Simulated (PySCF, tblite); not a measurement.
**Si3AsH8 radical: geometry, infrared bands and EPR parameters**

Wanted: the infrared bands and EPR parameters of Si3AsH8 radical (`[SiH2][As]([SiH3])[SiH3]`), by calculation.

Computed with tblite 0.8.0 and PySCF 2.14.0, with density-fitted response routines of our own, on a single molecule in the gas phase. Atoms are numbered from 0 throughout.

## Step 1: Starting geometry

12 atoms, charge 0, multiplicity 2; geometry from: force field or distance geometry start.

Bonds of the start (Å): Si0–As1 2.24, As1–Si2 2.24, As1–Si3 2.23, Si0–H4 1.48, Si0–H5 1.49, Si2–H6 1.47, Si2–H7 1.48, Si2–H8 1.49, Si3–H9 1.48, Si3–H10 1.47, Si3–H11 1.49.

## Step 2: Relaxing the molecule with GFN2-xTB

What the job is given:

```
{"job": {"kind": "relax", "xc": "GFN2-xTB", "basis": "xTB"}, "charge": 0, "multiplicity": 2}
Si    -0.521800     2.292200     0.723400
As     0.088400     0.233900     0.068400
Si    -1.495200    -1.308700    -0.313600
Si     2.246300    -0.270100    -0.166200
H     -1.312400     2.912700    -0.365000
H     -1.500000     2.167300     1.840600
H     -1.252600    -2.238700    -1.429200
H     -1.828400    -2.055900     0.918900
H     -2.759700    -0.608700    -0.664100
H      3.032600     0.179400     1.010600
H      2.812900     0.425400    -1.330600
H      2.491000    -1.729400    -0.319300
```

Command:

```sh
$ OMP_NUM_THREADS=1 python probes_run.py task.json out
```

This one command runs all jobs of the session in turn.

Standard output:

```text
step      E/eV     max force
  0    -314.64211    0.905
  1    -314.67074    0.575
  2    -314.69763    0.306
  3    -314.70675    0.317
  4    -314.74658    0.506
  5    -314.76888    0.655
  6    -314.79984    0.800
  7    -314.84063    0.854
  8    -314.90045    0.756
  9    -314.97588    0.686
 10    -315.05286    0.544
 11    -315.09032    0.408
 12    -315.10843    0.357
 13    -315.12868    0.336
 14    -315.15069    0.437
 15    -315.17271    0.371
 16    -315.19184    0.466
 17    -315.21643    0.511
 18    -315.24613    0.488
 19    -315.27602    0.570
 20    -315.30932    0.531
 21    -315.35938    0.574
 22    -315.39569    0.674
 23    -315.44254    0.702
 24    -315.48396    0.524
 25    -315.50279    0.363
 26    -315.51157    0.215
 27    -315.51535    0.180
 28    -315.51899    0.175
 29    -315.52353    0.204
 30    -315.52753    0.216
 31    -315.53044    0.134
 32    -315.53307    0.122
 33    -315.53466    0.066
 34    -315.53524    0.069
 35    -315.53585    0.073
 36    -315.53658    0.085
 37    -315.53780    0.119
 38    -315.53909    0.108
 39    -315.54002    0.060
 40    -315.54046    0.051
 41    -315.54072    0.052
 42    -315.54100    0.052
 43    -315.54130    0.048
 44    -315.54164    0.049
 45    -315.54206    0.067
 46    -315.54258    0.085
 47    -315.54315    0.083
 48    -315.54363    0.060
 49    -315.54397    0.039
 50    -315.54424    0.050
 51    -315.54456    0.061
 52    -315.54505    0.070
 53    -315.54574    0.072
 54    -315.54641    0.062
 55    -315.54679    0.033
 56    -315.54693    0.029
 57    -315.54701    0.031
 58    -315.54713    0.031
 59    -315.54728    0.030
 60    -315.54743    0.037
 61    -315.54754    0.029
 62    -315.54762    0.017
 63    -315.54768    0.021
 64    -315.54773    0.020
 65    -315.54779    0.024
 66    -315.54788    0.025
 67    -315.54801    0.027
 68    -315.54815    0.027
 69    -315.54826    0.023
 70    -315.54832    0.022
 71    -315.54839    0.024
 72    -315.54850    0.040
 73    -315.54875    0.070
 74    -315.54935    0.113
 75    -315.55072    0.175
 76    -315.55232    0.193
 77    -315.55492    0.112
 78    -315.55676    0.131
 79    -315.55728    0.090
 80    -315.55821    0.080
 81    -315.55899    0.096
 82    -315.56028    0.126
 83    -315.56229    0.131
 84    -315.56407    0.109
 85    -315.56497    0.077
 86    -315.56505    0.134
 87    -315.56590    0.049
 88    -315.56614    0.043
 89    -315.56651    0.044
 90    -315.56682    0.051
 91    -315.56741    0.063
 92    -315.56788    0.069
 93    -315.56841    0.059
 94    -315.56870    0.049
 95    -315.56884    0.040
 96    -315.56889    0.038
 97    -315.56894    0.020
 98    -315.56898    0.011
 99    -315.56899    0.014
100    -315.56902    0.016
101    -315.56905    0.017
102    -315.56910    0.013
103    -315.56916    0.013
104    -315.56921    0.015
105    -315.56923    0.015
106    -315.56926    0.015
107    -315.56930    0.013
108    -315.56934    0.012
109    -315.56941    0.011
110    -315.56947    0.010
111    -315.56952    0.013
112    -315.56955    0.015
113    -315.56957    0.015
114    -315.56960    0.016
115    -315.56965    0.016
116    -315.56983    0.030
117    -315.57015    0.052
118    -315.57067    0.088
119    -315.57082    0.100
120    -315.57198    0.094
121    -315.57249    0.046
122    -315.57269    0.065
123    -315.57296    0.044
124    -315.57332    0.053
125    -315.57403    0.089
126    -315.57491    0.099
127    -315.57591    0.087
128    -315.57503    0.181
129    -315.57719    0.051
130    -315.57774    0.043
131    -315.57803    0.142
132    -315.57927    0.068
133    -315.57974    0.067
134    -315.58121    0.096
135    -315.58184    0.056
136    -315.58262    0.048
137    -315.58370    0.042
138    -315.58437    0.058
139    -315.58493    0.064
140    -315.58561    0.052
141    -315.58627    0.060
142    -315.58683    0.050
143    -315.58717    0.063
144    -315.58754    0.043
145    -315.58786    0.031
146    -315.58812    0.041
147    -315.58838    0.046
148    -315.58875    0.049
149    -315.58928    0.050
150    -315.58980    0.055
151    -315.59018    0.071
152    -315.59043    0.052
153    -315.59072    0.034
154    -315.59096    0.055
155    -315.59113    0.047
156    -315.59137    0.046
157    -315.59171    0.051
158    -315.59213    0.042
159    -315.59244    0.037
160    -315.59263    0.027
161    -315.59281    0.037
162    -315.59297    0.054
163    -315.59315    0.051
164    -315.59333    0.042
165    -315.59357    0.032
166    -315.59379    0.037
167    -315.59424    0.042
168    -315.59453    0.033
169    -315.59466    0.019
170    -315.59473    0.028
171    -315.59477    0.018
172    -315.59481    0.017
173    -315.59487    0.018
174    -315.59494    0.018
175    -315.59500    0.019
176    -315.59507    0.019
177    -315.59513    0.020
178    -315.59526    0.023
179    -315.59554    0.043
180    -315.59606    0.070
181    -315.59679    0.079
182    -315.59776    0.060
183    -315.59861    0.053
184    -315.59735    0.140
185    -315.59922    0.036
186    -315.59941    0.031
187    -315.59982    0.032
188    -315.59979    0.031
189    -315.59996    0.022
190    -315.60001    0.016
191    -315.60006    0.012
192    -315.60008    0.010
```

Relaxation path: (not every step is listed)

| step | energy from step 0 (eV) | largest force (eV/Å) |
| --- | --- | --- |
| 0 | 0.0000 | 0.9052 |
| 1 | -0.0286 | 0.5755 |
| 2 | -0.0555 | 0.3059 |
| 3 | -0.0646 | 0.3173 |
| 4 | -0.1045 | 0.5060 |
| 5 | -0.1268 | 0.6552 |
| 6 | -0.1577 | 0.7998 |
| 7 | -0.1985 | 0.8544 |
| 8 | -0.2583 | 0.7556 |
| 25 | -0.8607 | 0.3631 |
| 42 | -0.8989 | 0.0523 |
| 59 | -0.9052 | 0.0296 |
| 76 | -0.9102 | 0.1933 |
| 93 | -0.9263 | 0.0590 |
| 110 | -0.9274 | 0.0100 |
| 127 | -0.9338 | 0.0870 |
| 144 | -0.9454 | 0.0433 |
| 161 | -0.9507 | 0.0374 |
| 178 | -0.9531 | 0.0226 |
| 187 | -0.9577 | 0.0320 |
| 188 | -0.9577 | 0.0314 |
| 189 | -0.9579 | 0.0218 |
| 190 | -0.9579 | 0.0162 |
| 191 | -0.9579 | 0.0121 |
| 192 | -0.9580 | 0.0100 |

Distances of close pairs at the start and the end, largest changes first:

| bond | before (Å) | after (Å) | change (Å) |
| --- | --- | --- | --- |
| As1–Si3 | 2.228 | 2.315 | +0.087 |
| Si0–As1 | 2.245 | 2.326 | +0.081 |
| As1–Si2 | 2.244 | 2.315 | +0.071 |
| Si3–H11 | 1.488 | 1.469 | -0.019 |
| Si2–H8 | 1.487 | 1.470 | -0.017 |
| Si3–H9 | 1.485 | 1.472 | -0.013 |
| Si0–H5 | 1.490 | 1.478 | -0.012 |
| Si2–H7 | 1.479 | 1.472 | -0.007 |

The end geometry stands in the next job.

## Step 3: Infrared spectrum with GFN2-xTB

What the job is given:

```
{"job": {"kind": "ir", "xc": "GFN2-xTB", "basis": "xTB"}, "charge": 0, "multiplicity": 2}
Si    -0.659290     1.976839     0.719703
As    -0.203604     0.430093    -0.956286
Si    -1.382464    -1.375179    -0.114508
Si     1.937075    -0.202815    -0.341299
H      0.076043     3.236301     0.484361
H     -2.086737     2.358407     0.692127
H     -1.109561    -2.575097    -0.916481
H     -1.096584    -1.716468     1.288709
H     -2.824649    -1.103938    -0.201928
H      2.102579    -0.595612     1.067628
H      2.870677     0.905729    -0.586384
H      2.377714    -1.338947    -1.161668
```

Standard output:

```text
mode    cm-1     km/mol
  1      70.0      0.72
  2      73.4      0.48
  3      86.3      0.02
  4      95.4      0.12
  5     105.6      1.27
  6     110.6      0.11
  7     342.7      2.77
  8     357.6      0.36
  9     366.1      0.95
 10     422.7      5.28
 11     431.1     48.32
 12     445.3     36.13
 13     470.8      6.45
 14     480.1     21.18
 15     502.3     63.77
 16     772.3    899.73
 17     787.9    720.43
 18     796.1     64.18
 19     808.5    100.03
 20     810.6    382.51
 21     815.5     26.36
 22     818.1    167.35
 23    2108.2    297.73
 24    2114.3    390.46
 25    2156.6     15.20
 26    2171.3    496.41
 27    2185.1    550.15
 28    2192.9     92.54
 29    2193.2     93.93
 30    2202.9    700.30
```

Which atoms move in the most intense modes:

| cm⁻¹ | km/mol | atoms |
| --- | --- | --- |
| 772 | 899.7 | H11 18 %, H6 18 %, H7 15 %, H9 15 % |
| 788 | 720.4 | H5 26 %, H4 25 %, H8 10 % |
| 811 | 382.5 | H6 23 %, H11 22 %, H10 14 %, H8 13 % |
| 2108 | 297.7 | H5 82 %, H4 14 % |
| 2114 | 390.5 | H4 81 %, H5 13 % |
| 2171 | 496.4 | H9 52 %, H7 44 % |
| 2185 | 550.1 | H8 51 %, H10 36 % |
| 2203 | 700.3 | H6 54 %, H11 40 % |

## Step 4: EPR parameters: B3LYP/def2-TZVP-core+pcH-1

The job, as its differences from that of step 3:

```diff
@@ -1,2 +1,2 @@
-{"job": {"kind": "ir", "xc": "GFN2-xTB", "basis": "xTB"}, "charge": 0, "multiplicity": 2}
+{"job": {"kind": "epr", "basis": "pcH-1"}, "charge": 0, "multiplicity": 2}
 Si    -0.659290     1.976839     0.719703
```

Level: UKS B3LYP, def2-TZVP-core on As, pcH-1 on H Si, non-relativistic, mean-field spin-orbit, GIAO.

Standard output:

```text
UKS, coarse grid
  cycle   1  E = -3109.20013714  |g| = 1.35e+00
  cycle   2  E = -3109.21240879  |g| = 5.54e-01
  cycle   3  E = -3109.23087792  |g| = 2.72e-01
  cycle   4  E = -3109.23921354  |g| = 3.51e-02
  cycle   5  E = -3109.23971829  |g| = 9.29e-03
  cycle   6  E = -3109.23978777  |g| = 2.44e-03
  cycle   7  E = -3109.23979117  |g| = 5.71e-04
UKS, final grid
  cycle   1  E = -3109.23980278  |g| = 6.34e-04
  cycle   2  E = -3109.23980263  |g| = 9.31e-04
  cycle   3  E = -3109.23980307  |g| = 9.33e-05
  cycle   4  E = -3109.23980308  |g| = 2.71e-05
E = -3109.23980308 Eh   <S^2> = 0.7526 (exact 0.7500)
g shifts (ppm)      1          2          3
  rmc          -139       -139       -139
  gc             10         30         19
  oz_so       -1281       2942      18045
  total       -1409       2833      17924
hyperfine (MHz)  atom isotope    a_iso     a_fc   dipolar eigenvalues
    0  29Si    -469.41    -469.39   -156.37     77.35     79.02
    1  75As     -13.25      -9.06    -53.78    -45.34     99.11
    2  29Si     -18.03     -18.11     -2.48      0.90      1.58
    3  29Si     -22.94     -23.02     -3.02      1.19      1.83
    4    1H      42.98      42.89     -8.42      1.01      7.41
    5    1H      39.48      39.39     -8.43      0.96      7.46
    6    1H      -1.55      -1.54     -0.97     -0.61      1.58
    7    1H       3.11       3.10     -1.68     -1.00      2.68
    8    1H      -0.75      -0.76     -1.21     -0.77      1.98
    9    1H       3.30       3.30     -1.70     -0.99      2.69
   10    1H      -0.79      -0.79     -1.22     -0.78      2.00
   11    1H      -1.35      -1.34     -0.98     -0.62      1.60
```

Run time: 2.5 min. Hardware: 1 thread of Arm Neoverse V2, shared host; peak memory 1.1 GiB.

Principal g values 2.00091, 2.00515, 2.02024; g(iso) = 2.00877, against 2.00232 for a free electron.

Hyperfine couplings; where a row names several nuclei, a(iso) is their mean (it holds for fast rotation or exchange) and the dipolar term the largest among them:

| nuclei | isotope | a(iso) (MHz) | a(iso) (G, at g = 2.0023) | largest dipolar term (MHz) |
| --- | --- | --- | --- | --- |
| Si0 | 29Si | -469.4 | -167.5 | -156.4 |
| H4, H5 | 1H | 41.2 | 14.7 | -8.4 |
| Si2, Si3 | 29Si | -20.5 | -7.3 | -3.0 |
| As1 | 75As | -13.2 | -4.7 | 99.1 |
| H6, H7, H8, H9, H10, H11 | 1H | 0.3 | 0.1 | 2.7 |

Mulliken spin populations:

| atom | value (e) |
| --- | --- |
| Si0 | 0.86 |
| As1 | 0.11 |
| Si2 | 0.00 |
| Si3 | 0.01 |
| H4 | 0.01 |
| H5 | 0.01 |
| H6 | 0.00 |
| H7 | 0.00 |
| H8 | 0.00 |
| H9 | 0.01 |
| H10 | 0.00 |
| H11 | 0.00 |

In first order the couplings over 0.8 MHz of 1H, 75As give 12 distinct lines over 43.6 G, if the averaged nuclei exchange fast; the same motion can average rows kept apart here too.

The fields below are evaluated on a grid from the run's orbitals.

ELF in a plane through or near 6 of the atoms.

Ten even steps from ' ' (0.00) to '@' (1.00):
```
                                                        
                                                        
                            ::++**++..                  
              --##%%##--  ::%%@@@@@@%%::                
            --@@@@@@@@@@++++@@@@@@@@@@++                
            --@@@@@@@@@@::..++@@@@@@##..                
              ==%%@@@@**::**..++++--                    
                  ..::----::++++..      ..++++::        
          ::..      ..--##%%##++::....==@@@@@@@@**      
      ==%%@@@@%%==::==++++==--++##++--%%@@@@@@@@%%::    
    ..%%@@@@@@@@##..::**%%**++%%==..##::%%@@@@@@**..    
      ##@@@@@@@@..%%##::**++--**::..##::::==--..        
      ..--++**==..::....--..  ..==**##%%##--            
              --%%@@@@@@**..    **@@@@@@@@##..          
              ++@@@@@@@@%%..    ==%%@@@@@@##..          
              ==%%@@@@@@**      ..==##%%**::            
                ..--::::                                
                                                        
                                                        
                                                        
```
The map spans 11.3 Å across and 11.6 Å up, centred on the molecule. Atoms in the plane (x, y in Å): Si2 (-1.6, -1.0), Si3 (1.9, -0.7), H4 (0.8, 3.2), H5 (-1.5, 2.8), H8 (-3.0, -0.5), H10 (3.0, 0.1).

log10 of the density (e/Å³) in the same plane.

Ten even steps from '0' (-4.0) to '9' (1.9):
```
0000000000000000000000000000
0000000001111111111000000000
0000000122222233322100000000
0000001233444445443210000000
0000012345665567654320000000
0000012456766666654321000000
0000012345667865543222110000
0000112234556665443333322100
0001223334456665544455432100
0012344545556666555666543210
0123456666666666678766543210
0123456669976555669755432100
0012344567665444556654322100
0001233456665434456654321000
0000123455554323344543211000
0000012344443222233332100000
0000001122222100111111000000
0000000001110000000000000000
0000000000000000000000000000
0000000000000000000000000000
```
The map spans 11.3 Å across and 11.6 Å up, centred on the molecule. Atoms in the plane (x, y in Å): Si2 (-1.6, -1.0), Si3 (1.9, -0.7), H4 (0.8, 3.2), H5 (-1.5, 2.8), H8 (-3.0, -0.5), H10 (3.0, 0.1).

On the surface of density 0.002 e/bohr³ the electrostatic potential runs from -0.21 V near As1 to 1.17 V near H11.

The spin density lies nearest to Si0 61 %; As1 15 %; H4, H5 about 9 % each.

## Step 5: What came out

```
                                                                  quantity                    value
                                 strongest single infrared mode (GFN2-xTB)     772 cm⁻¹, 900 km/mol
                                              zero-point energy (GFN2-xTB)            39.0 kcal/mol
                                                            g(iso) (B3LYP)                  2.00877
                                                                      ⟨S²⟩       0.753 (exact 0.75)
                                        largest a(iso) (averaged by class)  29Si on Si0, -469.4 MHz
potential on the surface of density 0.002 e/bohr³, 1st and 99th percentile       -0.21 V and 1.17 V
```

In words: Relaxing lowered the energy by 0.958 eV in 192 steps; the close pair that moved most is As1–Si3, from 2.228 to 2.315 Å. All 30 modes are real, so the xTB geometry is a minimum. The strongest single mode, at 772 cm⁻¹, has its largest shares on H11, H6, H7 and H9 (the list is cut at 4 atoms). Unscaled tight-binding wavenumbers are off by several per cent, some by more. Its intensities can rank the bands wrongly. Si0 carries the largest spin population, 0.86 e. The isotropic g lies 6.4 ppt above the free-electron value. The hyperfine terms hold no scalar relativity, which the heavier nuclei need. These values are for one conformer; the search (at its own cheap level) found 1 more, at 0.69 kcal/mol, and measured spectra average over such forms.
